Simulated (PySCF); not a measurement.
# Sn (triplet): changing the method

Starting from one script, swap the method and compare what comes out for Sn (triplet).

Program: PySCF 2.14.0. Level of theory: method and basis as typed in the scripts. These are calculated values, not measurements.

4 further runs of the same task are left out: 2 for a known fault of the program, 2 that didn't finish.

## 1. The atom

Sn (triplet): 1 atom, charge 0, spin multiplicity 3.

## 2. Base script

Input file input.py:

```python
from pyscf import gto, scf

mol = gto.M(
    atom='Sn 0 0 0',
    basis='cc-pvtz-dk',
    charge=0,
    spin=2,
    verbose=3,
)
mf = scf.UHF(mol)
mf = mf.sfx2c1e()
mf.kernel()
mf.stability(internal=True, external=True)
mf.dip_moment()
print('orbital energies (hartree):', [e[max(0, n-3):n+3].round(4) for e, n in zip(mf.mo_energy, mol.nelec)])
```

Command:

```console
> python input.py
```

Output:

```text
WARN: HOMO -0.0717052865787726 >= LUMO -0.0717052870197554

converged SCF energy = -6173.73594566633  <S^2> = 2.0117726  2S+1 = 3.0078381
<class 'pyscf.x2c.sfx2c1e.sfX2C1eUHF'> wavefunction is stable in the internal stability analysis
<class 'pyscf.x2c.sfx2c1e.sfX2C1eUHF'> wavefunction is stable in the real -> complex stability analysis
<class 'pyscf.x2c.sfx2c1e.sfX2C1eUHF'> wavefunction is stable in the UHF/UKS -> GHF/GKS stability analysis
Dipole moment(X, Y, Z, Debye):  0.00000,  0.00000, -0.00000
orbital energies (hartree): [array([-0.5734, -0.2666, -0.2666, -0.0145,  0.1688,  0.2151]), array([-1.294 , -1.294 , -0.4416,  0.0079,  0.0451,  0.0451])]
```

Wall time 4.5 s (1 thread, shared host).

It gives: E(SCF) = -6173.735946 Eh, ⟨S²⟩ = 2.012, internal stable; real -> complex stable; UHF/UKS -> GHF/GKS stable.

The triplet is typed in the script; nothing here shows that it is the ground state.

## 3. Pw6b95 (UKS)

Variant 1 changes functional: none (Hartree–Fock) → pw6b95; SCF type: UHF → UKS; step after the SCF: stability → analyze.

Input file input.py:

```python
from pyscf import gto, dft

mol = gto.M(
    atom='Sn 0 0 0',
    basis='cc-pvtz-dk',
    charge=0,
    spin=2,
    verbose=3,
)
mf = dft.UKS(mol, xc='pw6b95')
mf = mf.sfx2c1e()
mf.kernel()
mf.analyze()
print('orbital energies (hartree):', [e[max(0, n-3):n+3].round(4) for e, n in zip(mf.mo_energy, mol.nelec)])
```

Command:

```console
> python input.py
```

Output:

```text
converged SCF energy = -6178.58286531891  <S^2> = 2.0021281  2S+1 = 3.0014184
**** MO energy ****
                             alpha | beta                alpha | beta
MO #1   energy= -1068.56977536668  | -1068.56838416791  occ= 1 | 1
MO #2   energy= -162.310063134182  | -162.3097317571    occ= 1 | 1
MO #3   energy= -145.750961401703  | -145.750759119976  occ= 1 | 1
MO #4   energy= -145.750155938925  | -145.74871520714   occ= 1 | 1
MO #5   energy= -145.750155938877  | -145.748715207032  occ= 1 | 1
MO #6   energy= -31.7424663491868  | -31.7412039962996  occ= 1 | 1
MO #7   energy= -26.2828595685088  | -26.2824798302127  occ= 1 | 1
MO #8   energy= -26.2792452901275  | -26.2768918273     occ= 1 | 1
MO #9   energy= -26.2792452899814  | -26.2768918270712  occ= 1 | 1
MO #10  energy= -17.8372642067403  | -17.8368476231973  occ= 1 | 1
MO #11  energy= -17.8362776234742  | -17.835611762553   occ= 1 | 1
MO #12  energy= -17.836277623371   | -17.8356117624193  occ= 1 | 1
MO #13  energy= -17.833323312043   | -17.8319011106182  occ= 1 | 1
MO #14  energy= -17.833323312034   | -17.8319011106088  occ= 1 | 1
MO #15  energy= -5.18565321157869  | -5.18253469695946  occ= 1 | 1
MO #16  energy= -3.5162723977911   | -3.51586640764768  occ= 1 | 1
MO #17  energy= -3.5060163225212   | -3.5010718307023   occ= 1 | 1
MO #18  energy= -3.5060163223072   | -3.50107183029762  occ= 1 | 1
MO #19  energy= -1.06413858163009  | -1.06104787712413  occ= 1 | 1
MO #20  energy= -1.06096390820011  | -1.05649169294303  occ= 1 | 1
MO #21  energy= -1.06096390788743  | -1.05649169254189  occ= 1 | 1
MO #22  energy= -1.05086693498732  | -1.04324983408763  occ= 1 | 1
MO #23  energy= -1.05086693497444  | -1.04324983408123  occ= 1 | 1
MO #24  energy= -0.450898360540938 | -0.396313884836706 occ= 1 | 1
MO #25  energy= -0.180721586093101 | -0.0952746022326075 occ= 1 | 0
MO #26  energy= -0.180721580905391 | -0.0707953679022579 occ= 1 | 0
MO #27  energy= -0.112678250143288 | -0.0707953674649143 occ= 0 | 0
MO #28  energy= 0.0859888656278085 | 0.0996167316708061 occ= 0 | 0
MO #29  energy= 0.139333215043335  | 0.149179924032412  occ= 0 | 0
MO #30  energy= 0.139987014581369  | 0.165916239180203  occ= 0 | 0
MO #31  energy= 0.139987023843311  | 0.165916239423299  occ= 0 | 0
MO #32  energy= 0.165711777521261  | 0.189644087176632  occ= 0 | 0
MO #33  energy= 0.165711782131478  | 0.191799861608019  occ= 0 | 0
MO #34  energy= 0.168310109890467  | 0.19179986200581   occ= 0 | 0
MO #35  energy= 0.16831019680301   | 0.205437791902977  occ= 0 | 0
MO #36  energy= 0.172209878900933  | 0.205437791961207  occ= 0 | 0
MO #37  energy= 0.7095358038504    | 0.742120950530412  occ= 0 | 0
MO #38  energy= 0.709535805986372  | 0.745036642029364  occ= 0 | 0
MO #39  energy= 0.710329246132288  | 0.745036642204147  occ= 0 | 0
MO #40  energy= 0.710329258565103  | 0.754614353332302  occ= 0 | 0
MO #41  energy= 0.711711645234087  | 0.754614353348073  occ= 0 | 0
MO #42  energy= 0.712418984357234  | 0.772219824599395  occ= 0 | 0
MO #43  energy= 0.712418984480297  | 0.772219824601857  occ= 0 | 0
MO #44  energy= 0.848911256040398  | 0.862509191423054  occ= 0 | 0
MO #45  energy= 0.852215444498806  | 0.884918083171881  occ= 0 | 0
MO #46  energy= 0.852215453030504  | 0.884918083700436  occ= 0 | 0
MO #47  energy= 0.87777037130028   | 0.900634740717493  occ= 0 | 0
MO #48  energy= 0.877770424987332  | 0.906067114339513  occ= 0 | 0
MO #49  energy= 0.878749177502598  | 0.906067114447072  occ= 0 | 0
MO #50  energy= 0.880295589027603  | 0.925761286872311  occ= 0 | 0
MO #51  energy= 0.880295592097331  | 0.92576128708351   occ= 0 | 0
MO #52  energy= 0.975170743390469  | 0.996542172848975  occ= 0 | 0

To work with the spin densities directly, `use mulliken_meta_spin()` only printing them here.

 ** Mulliken spin pop alpha/beta on meta-lowdin orthogonal AOs **
 ** Mulliken Spin Density (per atom)  **
spin density of  0 Sn =      2.00000
 ** Mulliken pop alpha/beta on meta-lowdin orthogonal AOs **
 ** Mulliken atomic charges   ( Nelec_alpha | Nelec_beta ) **
charge of  0Sn =      0.00000  (    26.00000     24.00000 )
Dipole moment(X, Y, Z, Debye):  0.00000,  0.00000, -0.00000
orbital energies (hartree): [array([-0.4509, -0.1807, -0.1807, -0.1127,  0.086 ,  0.1393]), array([-1.0432, -1.0432, -0.3963, -0.0953, -0.0708, -0.0708])]
```

Run time: 5.7 s. Hardware: 1 thread, shared host.

Outcome: E(SCF) = -6178.582865 Eh, ⟨S²⟩ = 2.002.

## 4. M06 (UKS)

Variant 2 changes functional: none (Hartree–Fock) → m06; SCF type: UHF → UKS; step after the SCF: stability → analyze.

Input file input.py:

```python
from pyscf import gto, dft

mol = gto.M(
    atom='Sn 0 0 0',
    basis='cc-pvtz-dk',
    charge=0,
    spin=2,
    verbose=3,
)
mf = dft.UKS(mol, xc='m06')
mf = mf.sfx2c1e()
mf.kernel()
mf.analyze()
print('orbital energies (hartree):', [e[max(0, n-3):n+3].round(4) for e, n in zip(mf.mo_energy, mol.nelec)])
```

Command:

```console
> python input.py
```

Output:

```text
converged SCF energy = -6176.60735156981  <S^2> = 2.0010105  2S+1 = 3.0006736
**** MO energy ****
                             alpha | beta                alpha | beta
MO #1   energy= -1067.79769294682  | -1067.79633589283  occ= 1 | 1
MO #2   energy= -162.371920794776  | -162.371132390347  occ= 1 | 1
MO #3   energy= -145.707792977845  | -145.707142547901  occ= 1 | 1
MO #4   energy= -145.706875026429  | -145.704990516748  occ= 1 | 1
MO #5   energy= -145.706875026323  | -145.704990516542  occ= 1 | 1
MO #6   energy= -31.8122903721414  | -31.8114765682439  occ= 1 | 1
MO #7   energy= -26.304322622293   | -26.3037274486368  occ= 1 | 1
MO #8   energy= -26.29994996125    | -26.2981475521187  occ= 1 | 1
MO #9   energy= -26.2999499608175  | -26.2981475515827  occ= 1 | 1
MO #10  energy= -17.8238634840316  | -17.823131147986   occ= 1 | 1
MO #11  energy= -17.8228492643199  | -17.8218625664437  occ= 1 | 1
MO #12  energy= -17.8228492639723  | -17.8218625661056  occ= 1 | 1
MO #13  energy= -17.8196946079797  | -17.8181495373182  occ= 1 | 1
MO #14  energy= -17.819694607956   | -17.8181495373089  occ= 1 | 1
MO #15  energy= -5.2047393755625   | -5.20081276799745  occ= 1 | 1
MO #16  energy= -3.52359294167877  | -3.5215083484862   occ= 1 | 1
MO #17  energy= -3.51220107842252  | -3.50727859312348  occ= 1 | 1
MO #18  energy= -3.51220107735204  | -3.50727859190495  occ= 1 | 1
MO #19  energy= -1.06003307885221  | -1.05669384052581  occ= 1 | 1
MO #20  energy= -1.05658447737418  | -1.05229936222726  occ= 1 | 1
MO #21  energy= -1.0565844762274   | -1.05229936110285  occ= 1 | 1
MO #22  energy= -1.04438951161989  | -1.0393965689262   occ= 1 | 1
MO #23  energy= -1.04438951161596  | -1.03939656892144  occ= 1 | 1
MO #24  energy= -0.436374674896514 | -0.411379537566107 occ= 1 | 1
MO #25  energy= -0.170956478522344 | -0.110808072526712 occ= 1 | 0
MO #26  energy= -0.170956471286617 | -0.0870726184453752 occ= 1 | 0
MO #27  energy= -0.11340310751751  | -0.0870726175708821 occ= 0 | 0
MO #28  energy= 0.0895083909084364 | 0.132237935047882  occ= 0 | 0
MO #29  energy= 0.111288822398118  | 0.143955506979241  occ= 0 | 0
MO #30  energy= 0.1240985013189    | 0.179631821250931  occ= 0 | 0
MO #31  energy= 0.124098554724579  | 0.179631821653425  occ= 0 | 0
MO #32  energy= 0.161015514884119  | 0.180293823167641  occ= 0 | 0
MO #33  energy= 0.161015517540266  | 0.196518524152456  occ= 0 | 0
MO #34  energy= 0.164262151178118  | 0.196518531406562  occ= 0 | 0
MO #35  energy= 0.164262223855002  | 0.19729911560339   occ= 0 | 0
MO #36  energy= 0.169284086740478  | 0.197299115681142  occ= 0 | 0
MO #37  energy= 0.687977454775684  | 0.683807870234775  occ= 0 | 0
MO #38  energy= 0.687977490772493  | 0.686676464957741  occ= 0 | 0
MO #39  energy= 0.697308319897091  | 0.686676465275678  occ= 0 | 0
MO #40  energy= 0.698239906134638  | 0.697087611615303  occ= 0 | 0
MO #41  energy= 0.698239906700219  | 0.69708761182054   occ= 0 | 0
MO #42  energy= 0.702319930943982  | 0.71437357172898   occ= 0 | 0
MO #43  energy= 0.702319932530967  | 0.714373571745986  occ= 0 | 0
MO #44  energy= 0.830386772510644  | 0.828488457891955  occ= 0 | 0
MO #45  energy= 0.850304223581921  | 0.84819931112086   occ= 0 | 0
MO #46  energy= 0.850304245004814  | 0.848199312020324  occ= 0 | 0
MO #47  energy= 0.857011178568502  | 0.885718755469598  occ= 0 | 0
MO #48  energy= 0.863686641424684  | 0.901496068481081  occ= 0 | 0
MO #49  energy= 0.863686666733104  | 0.901496069714536  occ= 0 | 0
MO #50  energy= 0.866865138870623  | 0.935824045045405  occ= 0 | 0
MO #51  energy= 0.86686513991945   | 0.935824045302977  occ= 0 | 0
MO #52  energy= 0.966679774337883  | 0.981223793418292  occ= 0 | 0

To work with the spin densities directly, `use mulliken_meta_spin()` only printing them here.

 ** Mulliken spin pop alpha/beta on meta-lowdin orthogonal AOs **
 ** Mulliken Spin Density (per atom)  **
spin density of  0 Sn =      2.00000
 ** Mulliken pop alpha/beta on meta-lowdin orthogonal AOs **
 ** Mulliken atomic charges   ( Nelec_alpha | Nelec_beta ) **
charge of  0Sn =      0.00000  (    26.00000     24.00000 )
Dipole moment(X, Y, Z, Debye): -0.00000,  0.00000, -0.00000
orbital energies (hartree): [array([-0.4364, -0.171 , -0.171 , -0.1134,  0.0895,  0.1113]), array([-1.0394, -1.0394, -0.4114, -0.1108, -0.0871, -0.0871])]
```

It took 5.8 s on 1 thread, shared host.

Outcome: E(SCF) = -6176.607352 Eh, ⟨S²⟩ = 2.001.

## 5. SCF alone

Variant 3 changes step after the SCF: stability → none.

Changes to input.py since step 2:

```diff
@@ -12,3 +12,2 @@
 mf.kernel()
-mf.stability(internal=True, external=True)
 mf.dip_moment()
```

Command:

```console
> python input.py
```

Output:

```text
WARN: HOMO -0.0717052865787726 >= LUMO -0.0717052870197554

converged SCF energy = -6173.73594566633  <S^2> = 2.0117726  2S+1 = 3.0078381
Dipole moment(X, Y, Z, Debye):  0.00000,  0.00000, -0.00000
orbital energies (hartree): [array([-0.5734, -0.2666, -0.2666, -0.0145,  0.1688,  0.2151]), array([-1.294 , -1.294 , -0.4416,  0.0079,  0.0451,  0.0451])]
```

It took 3.3 s on 1 thread, shared host.

Result: E(SCF) = -6173.735946 Eh (no change), ⟨S²⟩ = 2.012.

## 6. NEVPT2 (ROHF)

Variant 4 changes step after the SCF: stability → nevpt2; SCF type: UHF → ROHF; active space: none → 6 electrons in 6 orbitals.

Input file input.py:

```python
from pyscf import gto, scf, mcscf, mrpt

mol = gto.M(
    atom='Sn 0 0 0',
    basis='cc-pvtz-dk',
    charge=0,
    spin=2,
    verbose=3,
)
mf = scf.ROHF(mol)
mf = mf.sfx2c1e()
mf.kernel()
mc = mcscf.CASSCF(mf, 6, 6)
mc.kernel()
mc.analyze()
mrpt.NEVPT(mc).kernel()
mf.dip_moment()
print('orbital energies (hartree):', mf.mo_energy[..., max(0, mol.nelec[1]-3):mol.nelec[0]+3].round(4))
```

Command:

```console
> python input.py
```

Output:

```text
converged SCF energy = -6173.73210711416
CASSCF energy = -6173.74879335834
CASCI E = -6173.74879335834  E(CI) = -10.0523740281269  S^2 = 2.0000000
Sr    (-1)',   E = -0.02118437358631
Si    (+1)',   E = -0.00130863713229
Sijrs (0)  ,   E = -0.03356275400944
Sijr  (+1) ,   E = -0.01265229638125
Srsi  (-1) ,   E = -0.02992039078063
Srs   (-2) ,   E = -0.01858130893579
Sij   (+2) ,   E = -0.00123550296594
Sir   (0)' ,   E = -0.01517373700538
Nevpt2 Energy = -0.133619000797031
Dipole moment(X, Y, Z, Debye):  0.00000,  0.00000, -0.00000
orbital energies (hartree): [-1.2987 -1.2987 -0.5064 -0.1016 -0.1016 -0.0033  0.181   0.2325]
```

Run time: 7.4 s. Hardware: 1 thread, shared host.

This run: E(SCF) = -6173.732107 Eh (+0.1045 eV from the base), E(CAS) − E(SCF) = -0.01669 Eh, NEVPT2 = -0.13362 Eh.

## 7. Side by side

```tsv
run	E(SCF) (hartree)	from base (eV)	gap, α spin (eV)	after the SCF
base	-6173.735946	0	6.86	stable
pw6b95 (UKS)	-6178.582865	not comparable	1.85	n/a
m06 (UKS)	-6176.607352	not comparable	1.57	n/a
SCF alone	-6173.735946	0.0000	6.86	n/a
NEVPT2 (ROHF)	-6173.732107	+0.1045	n/a	NEVPT2 correlation -4.090 eV (from the SCF energy, the CASSCF gain included)
```

Wall time on 1 thread, shared host, start-up included: base 4.5 s; pw6b95 (UKS) 5.7 s; m06 (UKS) 5.8 s; SCF alone 3.3 s; NEVPT2 (ROHF) 7.4 s.

In words: The α-spin gap between the frontier levels is 1.6 eV with m06 (27 % exact exchange) and 1.9 eV with pw6b95 (28 %). A lower total energy from another functional means nothing by itself.
